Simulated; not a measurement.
# AgPd2: one candidate structure, part 3 of 3

Aim: relax AgPd2 from this start, MoSi2 (C11b) type (I4/mmm, No. 139), and see where it ends.

DFT PBE, scalar-relativistic, plane waves, PAW. The steps go on from the part before.

### 4 Relaxing cell and atoms

input.yaml

```yaml
crystal:
  lattice:
    - [-1.6498155454, 1.6498155454, 4.4804241317]
    - [1.6498155454, -1.6498155454, 4.4804241317]
    - [1.6498155454, 1.6498155454, -4.4804241317]
  atoms:
    - { symbol: Ag, position: [0.0, 0.0, 0.0] }
    - { symbol: Pd, position: [0.6700356131, 0.6700356131, 0.0] }
    - { symbol: Pd, position: [0.3299643869, 0.3299643869, 0.0] }
basis:
  ecutwfc: 420
kpoints:
  mp_grid: { grid: [20, 20, 20] }
hamiltonian:
  xc: pbe
scf:
  occupations: { method: gaussian, width: 0.1 }
output:
  forces: true
  stress: true
  eigenvalues: true
relax:
  adjacent_minimum: "off"
  f_tol: 0.01
  max_steps: 80
  cell: { stress_tol: 0.05 }
```

Command:

```console
$ dft run input.yaml --threads 1 --pin off --max-ram 2560MiB --backend cpu --events-out ev --progress --plain --runs-dir out
```

What it wrote:

```text
Warning: RAYON_NUM_THREADS=1 ignored (pool sized by the plan → 1); use --threads N
basis.fft_grid_basis auto: the FFT boxes are laid along the combinations [[1, 0, 1], [0, 1, 1], [0, 0, 1]] of the cell's own vectors, 3.300, 3.300 and 5.052 Å long. The dense box has 24×24×36 points. Along the cell's own vectors, as sized, it would have 36×36×36, 2.25 times as many. Of the 16 symmetry operations that the crystal satisfies within crystal.symmetry.tolerance (time reversal apart; of a slab, those that keep its plane) the dense box along the cell's own vectors carries 16, and the one as laid loses 12 of those. basis.fft_grid_basis: typed keeps the cell's own vectors: state it where this run's energies or levels are differenced outside the engine with another run's, or held beside a run that keeps those vectors.
Engine: dft, x86_64-unknown-linux-gnu
Pseudopotentials: kind: paw
Pseudopotential: Ag, paw, valence charge 19, recommended cutoff 420 eV (normal), Ag.paw
Pseudopotential: Pd, paw, valence charge 18, recommended cutoff 420 eV (normal), Pd.paw
Functional definition: PBE
  parameter kappa = 0.804
  parameter beta = 0.06672455060314922
  exchange = pbe_x(kappa = kappa, mu = beta*pi^2/3)
  correlation = pbe_c(beta = beta)
Crystal: 3 atoms, lattice volume = 48.781 Å³
Basis set: ecut = 420 eV, 971 PW (Γ), FFT grids on a1+a3, a2+a3, a3, exchange–correlation on 48×48×72 points (8 copies of the dense FFT grid, shifted against one another)
Bands: 33, of which v1, the nominal top of the filled ones, is band 28 counted from 1 (27 counted from 0)
Symmetry: 16 space group operations
Space group: I4/mmm (ITA 139), of the structure as read, at distance tolerance 3.7e-5 Å
k-points: 641 of 8000
Non-local potential: Ag, projectors of the file, l = 0: 3, l = 1: 2, l = 2: 2, l = 3: 1
Non-local potential: Pd, projectors of the file, l = 0: 2, l = 1: 2, l = 2: 2, l = 3: 1
PAW form: soft (Blöchl's): semilocal exchange-correlation on the pseudo side does not see the compensation charge
PAW one-centre angular grid: Ag, 590 points (default); XC on 64 Gauss nodes
PAW one-centre angular grid: Pd, 590 points (default); XC on 64 Gauss nodes
Initial density: superposition of atomic densities (neutral atoms: chi_scale 0, normalization atom), corrected by the library's trained network
Initial wavefunctions: pseudopotential atomic-orbital guess
Functional: x = pbe(κ = 0.804, μ = 0.2195149727645171), c = pbe(β = 0.06672455060314922)
SCF iter   1: F=—  HF=-21536.160315 eV  |F-HF|=—  |Δ(HF+E_count)|=         —  Δρ=4.75e-3  dr2=6.69e-3  ethr=1.77e-3  ⟨swp⟩=5.2  Hψ=78136  notcnv=0
preconditioner: auto → Kerker (q_TF=auto, 2.783 Å⁻¹)  [metal: Δε(μ)=0.003 eV  Ē_g=9.095 eV  σ=0.100 eV  W_gap=0.02  n_scr=14 (ndim 8)  ℏωp=29.6 eV  f_vac=0.000  D(μ)=4.05/eV (n_scr^D=36)]
SCF iter   2: F=—  HF=-21536.160677 eV  |F-HF|=—  |Δ(HF+E_count)|=   3.62e-4  Δρ=2.22e-3  dr2=1.47e-3  ethr=1.22e-5  ⟨swp⟩=1.6  Hψ=29679  notcnv=0
SCF iter   3: F=—  HF=-21536.160628 eV  |F-HF|=—  |Δ(HF+E_count)|=   4.89e-5  Δρ=3.85e-4  dr2=6.42e-5  ethr=2.67e-6  ⟨swp⟩=2.3  Hψ=29577  notcnv=0
SCF iter   4: F=—  HF=-21536.160613 eV  |F-HF|=—  |Δ(HF+E_count)|=   1.48e-5  Δρ=8.24e-5  dr2=3.53e-6  ethr=1.17e-7  ⟨swp⟩=2.3  Hψ=29787  notcnv=0
SCF iter   5: F=—  HF=-21536.160613 eV  |F-HF|=—  |Δ(HF+E_count)|=   1.27e-8  Δρ=2.44e-5  dr2=3.56e-7  ethr=6.41e-9  ⟨swp⟩=1.2  Hψ=22023  notcnv=0
SCF iter   6: F=-21536.160613 eV  HF=-21536.160613 eV  |F-HF|=2.54e-8  |Δ(HF+E_count)|=   8.21e-9  Δρ=7.27e-6  dr2=3.72e-8  ethr=1.82e-10  ⟨swp⟩=6.7  Hψ=76882  notcnv=0
SCF 1 converged in 6 iterations: F = -21536.160613 eV  dr2 = 3.72e-8
relax step   1: F+E_penalty+E_count = -21536.16061333 eV  Δ(F+E_penalty+E_count) = +0.000e0 eV  max|allowed force component| = 7.893e-3 eV/Å  Δτ_max = 0.0000 Å  P = -0.024 GPa  Ω = 48.781 Å³  (6 SCF iters, dr2 threshold 1.00e-7 eV, accepted)
Initial density: handed on by an earlier stage of this run
Initial wavefunctions: pseudopotential atomic-orbital guess (no wavefunctions were taken with the density)
iter 1 solved again at ethr=4.87e-9 eV; its pass at ethr=3.10e-3 eV (dr2=2.68e-6 eV) is discarded
SCF iter   1: F=—  HF=-21536.160619 eV  |F-HF|=—  |Δ(HF+E_count)|=         —  Δρ=7.31e-6  dr2=3.83e-8  ethr=4.87e-9  ⟨swp⟩=4.1  Hψ=139623  notcnv=0
preconditioner: auto → Kerker (q_TF=auto, 2.783 Å⁻¹)  [metal: Δε(μ)=0.001 eV  Ē_g=9.088 eV  σ=0.100 eV  W_gap=0.00  n_scr=14 (ndim 8)  ℏωp=29.6 eV  f_vac=0.000  D(μ)=4.12/eV (n_scr^D=44)]
SCF iter   2: F=—  HF=-21536.160613 eV  |F-HF|=—  |Δ(HF+E_count)|=   5.27e-6  Δρ=4.12e-6  dr2=1.35e-8  ethr=6.96e-11  ⟨swp⟩=2.0  Hψ=30720  notcnv=0
SCF iter   3: F=—  HF=-21536.160613 eV  |F-HF|=—  |Δ(HF+E_count)|=  7.82e-10  Δρ=1.58e-6  dr2=2.62e-9  ethr=2.46e-11  ⟨swp⟩=1.0  Hψ=21157  notcnv=0
SCF iter   4: F=—  HF=-21536.160613 eV  |F-HF|=—  |Δ(HF+E_count)|=  3.67e-10  Δρ=3.49e-7  dr2=8.28e-11  ethr=4.76e-12  ⟨swp⟩=1.6  Hψ=24163  notcnv=0
iter 5 did not close the SCF: its close was put off for the readings that it lacked (scf_convergence_deferred on its scf_iter line)
SCF iter   5: F=-21536.160613 eV  HF=-21536.160613 eV  |F-HF|=7.28e-12  |Δ(HF+E_count)|=    0.00e0  Δρ=1.31e-7  dr2=1.02e-11  ethr=1.00e-12  ⟨swp⟩=1.0  Hψ=21153  notcnv=0
iter 6 did not close the SCF: its close was put off for the readings that it lacked (scf_convergence_deferred on its scf_iter line)
SCF iter   6: F=-21536.160613 eV  HF=-21536.160613 eV  |F-HF|=7.28e-12  |Δ(HF+E_count)|=    0.00e0  Δρ=3.35e-8  dr2=3.49e-13  ethr=1.00e-12  ⟨swp⟩=1.0  Hψ=21153  notcnv=0
iter 7 did not close the SCF: its close was put off for the readings that it lacked (scf_convergence_deferred on its scf_iter line)
SCF iter   7: F=-21536.160613 eV  HF=-21536.160613 eV  |F-HF|=7.28e-12  |Δ(HF+E_count)|=  7.28e-12  Δρ=1.19e-8  dr2=4.13e-14  ethr=1.00e-12  ⟨swp⟩=1.0  Hψ=21153  notcnv=0
iter 8 did not close the SCF: its close was put off for the readings that it lacked (scf_convergence_deferred on its scf_iter line)
SCF iter   8: F=-21536.160613 eV  HF=-21536.160613 eV  |F-HF|=0.00e0  |Δ(HF+E_count)|=  7.28e-12  Δρ=2.81e-9  dr2=3.89e-15  ethr=1.00e-12  ⟨swp⟩=1.0  Hψ=21153  notcnv=0
SCF iter   9: F=-21536.160613 eV  HF=-21536.160613 eV  |F-HF|=0.00e0  |Δ(HF+E_count)|=    0.00e0  Δρ=4.43e-10  dr2=9.56e-17  ethr=1.00e-12  ⟨swp⟩=2.0  Hψ=54550  notcnv=0
SCF 2 converged in 9 iterations: F = -21536.160613 eV  dr2 = 9.56e-17
relax step   2: F+E_penalty+E_count = -21536.16061335 eV  Δ(F+E_penalty+E_count) = -2.158e-8 eV  max|allowed force component| = 7.930e-3 eV/Å  Δτ_max = 0.0000 Å  P = -0.024 GPa  Ω = 48.781 Å³  stress off target by 3.42e-2 GPa  SCF on the basis re-selected at this cell (its energy is not comparable with the rows above)  (9 SCF iters)
basis re-selected at this cell: Δ(F+E_penalty+E_count) = -2.158e-8 eV, ΔP = +0.000 GPa vs the last step (what re-selecting the basis moved, of the pressure what is left beyond the Pulay correction that the steps carried, after the strain that the cell walked since its last selection, with what the two solves' SCF thresholds leave and, on support functions, any second-order correction that the steps lacked; it is no measure of the basis error at this ecutwfc). This SCF's stress stands 3.42e-2 GPa from its target on what of the cell is left free (relax.cell.stress_tol is 5.00e-2 GPa) and its largest allowed force component is 7.93e-3 eV/Å (relax.f_tol is 1.00e-2 eV/Å): within both
SCF converged after 9 iterations
Free energy (F): -21536.160613 eV
Harris-Foulkes:  -21536.160613 eV  (|F-HF|=0.00e0)
Internal energy: -21536.139988 eV  (E = F + TS)
E sigma→0 (E₀):  -21536.150301 eV
Entropy (-TS):   -0.020625 eV (-6.875 meV/atom)
Fermi energy:    17.402359 eV
--- Per-component energies (eV) ---
  E_band       = -560.252277
  E_kinetic    = 1554.860630
  E_local      = -5907.129456  (includes V_loc(G=0)·N_el)
  E_nonlocal   = 515.731556
  E_hartree    = 2502.468697
  E_xc         = -521.461312
  E_vxc        = -657.090640  (∫ρ·V_xc dr)
  E_paw        = -11403.343397  (= ΣΔE_a)
  E_vpaw       = -1071.562522  (= ΣTr[D̂ρ^β])
  E_aug_tail   = 0.000761  (compensation charges beyond the density's cutoff)
  E_ewald      = -8277.267467
  E_smearing   = -0.020625  (= −TS)
  E_closure    = 0.000000  (closes the sum)
  Σ components = -21536.160613   (vs F -21536.160613, Δ=0.00e0)
--- Forces (eV/Å), atoms counted from 1 ---
  atom   1  Ag     0.00000000     0.00000000     0.00000000
  atom   2  Pd     0.00000000    -0.00000000     0.00792996
  atom   3  Pd     0.00000000     0.00000000    -0.00792996
  max |Σ_I F_I| component: 3.47e-18 eV/Å
--- Stress (GPa, compression-positive) ---
       -0.019001       0.000000       0.000000
        0.000000      -0.019001       0.000000
        0.000000      -0.000000      -0.034201
  P = ⅓ Tr σ = -0.0241 GPa (-0.241 kbar)
--- Band table (eV; the first three rows and the last of 641) ---
  k-point 0: bands = ["-73.8194", "-66.1537", "-66.1127", "-37.3051", "-37.2842", "-37.2842", "-31.9367", "-31.9324", "-31.9324", "-31.8067", "-31.7969", "-31.7969", "10.7310", "12.7884", "12.9986", "13.6673", "13.8331", "13.8541", "13.8541", "14.0338", "15.5931", "15.5931", "15.7746", "15.8600", "16.0189", "16.0189", "16.5318", "17.0927", "21.5318", "21.6018", "29.0886", "29.0886", "29.1540"]
  k-point 1: bands = ["-73.8193", "-66.1532", "-66.1131", "-37.3050", "-37.2846", "-37.2845", "-31.9374", "-31.9336", "-31.9314", "-31.8054", "-31.7994", "-31.7970", "10.8131", "12.8095", "13.0208", "13.6619", "13.6972", "13.7599", "14.0055", "14.1368", "15.4673", "15.5435", "15.6026", "15.7654", "16.0083", "16.3570", "16.5451", "17.1566", "21.6225", "21.6833", "28.4537", "28.6390", "28.7123"]
  k-point 2: bands = ["-73.8192", "-66.1516", "-66.1143", "-37.3049", "-37.2857", "-37.2856", "-31.9399", "-31.9368", "-31.9282", "-31.8066", "-31.8021", "-31.7972", "11.0521", "12.8734", "13.0838", "13.5756", "13.5927", "13.6429", "14.1675", "14.3225", "15.0281", "15.4618", "15.6370", "15.7196", "15.9760", "16.5830", "16.6636", "17.2778", "21.8918", "21.9306", "27.3857", "27.6940", "27.9079"]
  k-point 640: bands = ["-73.8194", "-66.1516", "-66.1148", "-37.3042", "-37.2843", "-37.2843", "-31.9343", "-31.9343", "-31.9012", "-31.8438", "-31.7948", "-31.7948", "12.2427", "12.3226", "12.6627", "12.8133", "13.6465", "13.6465", "13.9103", "14.8100", "15.1325", "15.1325", "15.2684", "16.0497", "16.1376", "17.1817", "17.1817", "17.3103", "17.4467", "25.0351", "25.0351", "28.1405", "31.9872"]
--- Relaxed structure (1 steps of the walk, 1 accepted, 1 SCFs on fresh bases) ---
  F+E_penalty+E_count = -21536.16061335 eV   max|allowed force component| = 7.930e-3 eV/Å   (the final SCF, on the basis selected at the relaxed cell)
  cell:  # Å, volume = 48.7809 Å³
    - [-1.6498155454, 1.6498155454, 4.4804241317]
    - [1.6498155454, -1.6498155454, 4.4804241317]
    - [1.6498155454, 1.6498155454, -4.4804241317]
  atoms:
    - { symbol: Ag, position: [0.0, 0.0, 0.0] }
    - { symbol: Pd, position: [0.6700356131, 0.6700356131, 0.0] }
    - { symbol: Pd, position: [0.3299643869, 0.3299643869, 0.0] }
```

Wall time 49 s (1 thread of Intel Xeon 6975P-C (Granite Rapids), shared host); peak memory 0.98 GiB.

Step by step:

```csv
step,energy from step 1 (eV/cell),largest force component (eV/Å),pressure (GPa),volume (Å³)
1,0.0000,0.0079,-0.02,48.78
2,0.0000,0.0079,-0.02,48.78
```

Step 1 is the start. Step 2 repeats the geometry before it on a plane-wave basis chosen anew for that cell, so its energy need not be comparable with the rows above.

Lengths and angles in the start's conventional setting:

|  | before | after | change |
| --- | --- | --- | --- |
| a (Å) | 3.300 | 3.300 | 0.0 % |
| b (Å) | 3.300 | 3.300 | 0.0 % |
| c (Å) | 8.961 | 8.961 | 0.0 % |
| volume (Å³/atom) | 16.26 | 16.26 | 0.0 % |
| shortest distance (Å) | 2.738 | 2.738 | 0.0 % |
| space group (0.01 Å) | I4/mmm | I4/mmm | same |

Forces and stress were held to the start's 16 operations: a distortion of lower symmetry was not tested.

### 5 Results

The summary covers parts 1 to 3. Changes of volume or cell count from the first structure of part 1.

Formation energies count from the elements, computed with the same settings in runs not shown here.

| quantity | value |
| --- | --- |
| cell (conventional) | a = 3.300 Å, b = 3.300 Å, c = 8.961 Å, α = 90.00°, β = 90.00°, γ = 90.00° |
| space group | I4/mmm (No. 139) |
| volume | 16.26 Å³/atom |
| gap on the mesh | none (metal) |
| formation energy from the elements | +0.035 eV/atom |

In words: The space group stayed I4/mmm, and from the first guess the volume went from 15.45 to 16.26 Å³/atom. The formation energy of +0.03 eV/atom is positive, so the elements lie lower than this structure; another structure of the compound can lie lower.
